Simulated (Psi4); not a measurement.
# BH2I (SMILES [H]B([H])I): wB97X-V/def2-SVPD (core potential)

What is the energy change on altering one bond length of BH2I at wB97X-V/def2-SVPD (core potential)? 

The results are computed with Psi4 1.11.

1 further run of the same task is left out (it didn't finish).

**1. Starting point**

BH2I: 4 atoms, total charge 0, spin state singlet. SMILES: `[H]B([H])I`. The coordinates come from a GFN2-xTB relaxation.

Bond lengths: B1–I4 2.077 Å, B1–H2 1.166 Å, B1–H3 1.166 Å. Angles: H2–B1–I4 119.3°, H3–B1–I4 119.3°, H2–B1–H3 121.4°.

**2. A single-point energy at wB97X-V/def2-SVPD (core potential)**

bh2i.json

```json
{
 "schema_name": "qcschema_input",
 "schema_version": 1,
 "molecule": {
  "schema_name": "qcschema_molecule",
  "schema_version": 2,
  "symbols": ["B", "H", "H", "I"],
  "geometry": [0.22727736, 0.37870112, 0.01740438, 2.4294697, 0.31101113, 0.0766095, -0.86330248, 2.29393854, 0.0145131, -1.79342568, -2.98365078, -0.10854587],
  "molecular_charge": 0,
  "molecular_multiplicity": 1,
  "fix_symmetry": "c1"
 },
 "driver": "energy",
 "model": {
  "method": "wb97x-v",
  "basis": "def2-SVPD"
 },
 "keywords": {
  "puream": true,
  "e_convergence": 1e-09,
  "d_convergence": 1e-08,
  "scf_type": "pk",
  "dft_radial_points": 99,
  "dft_spherical_points": 590
 }
}
```

Started as:

```bash
psi4 --qcschema bh2i.json -n 1 --memory 1600MB
```

stdout:

```text
[...]
    !!!  WARNING: ECP capability is in beta. Please check occupations closely.  !!!
[...]
  Running in c1 symmetry.
[...]
  Nuclear repulsion =   45.974300172480270
[...]
  Multiplicity = 1
[...]
  Nalpha       = 16
  Nbeta        = 16
[...]
    Number of basis functions: 71
[...]
   @RKS iter   1:  -323.40852882178552   -2.48656e+00   1.01798e-02 DIIS/ADIIS
[...]
   @RKS iter  11:  -323.70893127044332   -9.66338e-13   2.24285e-09 DIIS
[...]
    Orbital Energies [Eh]
    ---------------------
    Doubly Occupied:
       1A     -6.954570     2A     -6.917482     3A     -4.984524
       4A     -4.977867     5A     -4.973360     6A     -2.039290
       7A     -2.037143     8A     -2.033436     9A     -2.027632
      10A     -2.027250    11A     -0.847446    12A     -0.628822
      13A     -0.500573    14A     -0.451669    15A     -0.390212
      16A     -0.360993
[...]
  @RKS Final Energy:  -323.70893127044332
   => Energetics <=
    Nuclear Repulsion Energy =             45.9743001724802696
    One-Electron Energy =                -643.1961421725861783
    Two-Electron Energy =                 292.0057665916202723
    DFT Exchange-Correlation Energy =     -18.6167686816315374
    Empirical Dispersion Energy =           0.0000000000000000
    VV10 Nonlocal Energy =                  0.1239128196738073
    Total Energy =                       -323.7089312704433155
[...]
 Multipole Moments:
 ------------------------------------------------------------------------------------
     Multipole            Electronic (a.u.)      Nuclear  (a.u.)        Total (a.u.)
 ------------------------------------------------------------------------------------
 L = 1.  Multiply by 2.5417464519 to convert [e a0] to [Debye]
 Dipole X            :         -8.8918165            8.9813984            0.0895820
 Dipole Y            :        -14.7938391           14.9429788            0.1491397
 Dipole Z            :         -0.5432470            0.5498269            0.0065799
 Magnitude           :                                                    0.1741002
[...]
```

The result, in JSON:

```text
{
 "driver": "energy",
 "model": {
  "method": "wb97x-v",
  "basis": "def2-SVPD"
 },
 "success": true,
 "return_result": -323.7089312704433,
 "properties": {
  "calcinfo_nbasis": 71,
  "calcinfo_nmo": 71,
  "calcinfo_nalpha": 16,
  "calcinfo_nbeta": 16,
  "calcinfo_natom": 4,
  "nuclear_repulsion_energy": 45.97430017248027,
  "return_energy": -323.7089312704433,
  "scf_one_electron_energy": -643.1961421725862,
  "scf_two_electron_energy": 292.0057665916203,
  "scf_vv10_energy": 0.12391281967380725,
  "scf_xc_energy": -18.616768681631537,
  "scf_dipole_moment": [0.08958195680753178, 0.14913969991384235, 0.006579890560457491],
  "scf_total_energy": -323.7089312704433,
  "scf_iterations": 11
 }
}
```

It took 34 s on 1 thread of Intel Xeon Platinum 8375C at 2.90GHz (Ice Lake), shared host; peak memory 0.73 GiB.

**3. The distorted shape, same level**

bh2i.py

```python
import psi4

psi4.set_memory('1600 MB')
psi4.set_num_threads(1)
psi4.core.set_output_file('output.dat', False)

mol = psi4.geometry("""
B
H 1 1.166321
H 1 1.3412 2 121.40847
I 1 2.076946 2 119.27292 3 179.60646
units angstrom
symmetry c1
""")

options = {'basis': 'def2-SVPD', 'reference': 'rks', 'puream': True, 'e_convergence': 1e-09, 'd_convergence': 1e-08, 'scf_type': 'pk', 'dft_radial_points': 99, 'dft_spherical_points': 590}
psi4.set_options(options)

e = psi4.energy("wb97x-v")
print(f'wb97x-v energy: {e:.10f} Eh')
for k, v in sorted(psi4.core.scalar_variables().items()):
    print(f'{k:45s} {v:18.10f}')
```

Started as:

```bash
python bh2i.py
```

output.dat:

```text
[...]
    !!!  WARNING: ECP capability is in beta. Please check occupations closely.  !!!
[...]
  Running in c1 symmetry.
[...]
  Nuclear repulsion =   45.445653924734060
[...]
  Multiplicity = 1
[...]
  Nalpha       = 16
  Nbeta        = 16
[...]
    Number of basis functions: 71
[...]
   @RKS iter   1:  -323.39315555242285   -2.54855e+00   1.02601e-02 DIIS/ADIIS
[...]
   @RKS iter  11:  -323.70237839510526   -2.21689e-12   5.03743e-09 DIIS
[...]
    Orbital Energies [Eh]
    ---------------------
    Doubly Occupied:
       1A     -6.956954     2A     -6.933262     3A     -4.987017
       4A     -4.980176     5A     -4.975706     6A     -2.041752
       7A     -2.039551     8A     -2.035874     9A     -2.029921
      10A     -2.029552    11A     -0.849376    12A     -0.618865
      13A     -0.487721    14A     -0.449457    15A     -0.392122
      16A     -0.361183
[...]
  @RKS Final Energy:  -323.70237839510526
   => Energetics <=
    Nuclear Repulsion Energy =             45.4456539247340601
    One-Electron Energy =                -642.1153880676611152
    Two-Electron Energy =                 291.4255822438308883
    DFT Exchange-Correlation Energy =     -18.5820748871574288
    Empirical Dispersion Energy =           0.0000000000000000
    VV10 Nonlocal Energy =                  0.1238483911483322
    Total Energy =                       -323.7023783951052565
[...]
 Multipole Moments:
 ------------------------------------------------------------------------------------
     Multipole            Electronic (a.u.)      Nuclear  (a.u.)        Total (a.u.)
 ------------------------------------------------------------------------------------
 L = 1.  Multiply by 2.5417464519 to convert [e a0] to [Debye]
 Dipole X            :          0.0929265           -0.0945642           -0.0016377
 Dipole Y            :        -15.3678529           15.4320303            0.0641774
 Dipole Z            :         -8.2968290            8.3972108            0.1003818
 Magnitude           :                                                    0.1191550
[...]
```

On the terminal:

```text
wb97x-v energy: -323.7023783951 Eh
CURRENT ENERGY                                   -323.7023783951
CURRENT REFERENCE ENERGY                         -323.7023783951
DD SOLVATION ENERGY                                 0.0000000000
DFT FUNCTIONAL TOTAL ENERGY                      -323.7023783951
DFT TOTAL ENERGY                                 -323.7023783951
DFT VV10 ENERGY                                     0.1238483911
DFT XC ENERGY                                     -18.5820748872
GRID ELECTRONS ALPHA                               16.0000000142
GRID ELECTRONS BETA                                16.0000000142
GRID ELECTRONS TOTAL                               32.0000000283
NUCLEAR REPULSION ENERGY                           45.4456539247
ONE-ELECTRON ENERGY                              -642.1153880677
PCM POLARIZATION ENERGY                             0.0000000000
PE ENERGY                                           0.0000000000
SCF ITERATION ENERGY                             -323.7023783951
SCF ITERATIONS                                     11.0000000000
SCF TOTAL ENERGY                                 -323.7023783951
TWO-ELECTRON ENERGY                               291.4255822438
XC GRID RADIAL POINTS                              99.0000000000
XC GRID SPHERICAL POINTS                          590.0000000000
XC GRID TOTAL POINTS                           225557.0000000000
```

Wall time 34 s (1 thread of Intel Xeon Platinum 8375C at 2.90GHz (Ice Lake), shared host); peak memory 0.73 GiB.

**4. Outcome**

At wB97X-V/def2-SVPD (core potential):

| quantity | value |
| --- | --- |
| first shape: total energy | -323.70893 Eh |
| first shape: dipole moment | 0.44 D |
| first shape: HOMO energy | -9.82 eV |
| first shape: LUMO energy | -0.01 eV |
| first shape: HOMO–LUMO gap | 9.81 eV |
| distorted shape: total energy | -323.70238 Eh |
| distorted shape: dipole moment | 0.30 D |
| distorted shape: HOMO energy | -9.83 eV |
| distorted shape: LUMO energy | -0.06 eV |
| distorted shape: HOMO–LUMO gap | 9.77 eV |
| energy change with the B1–H3 bond stretched from 1.166 to 1.341 Å | 0.178 eV |

With the B1–H3 bond stretched from 1.166 to 1.341 Å the energy rises by 0.18 eV (17.2 kJ/mol). The first shape isn't relaxed at this level, so the change isn't measured from a minimum.
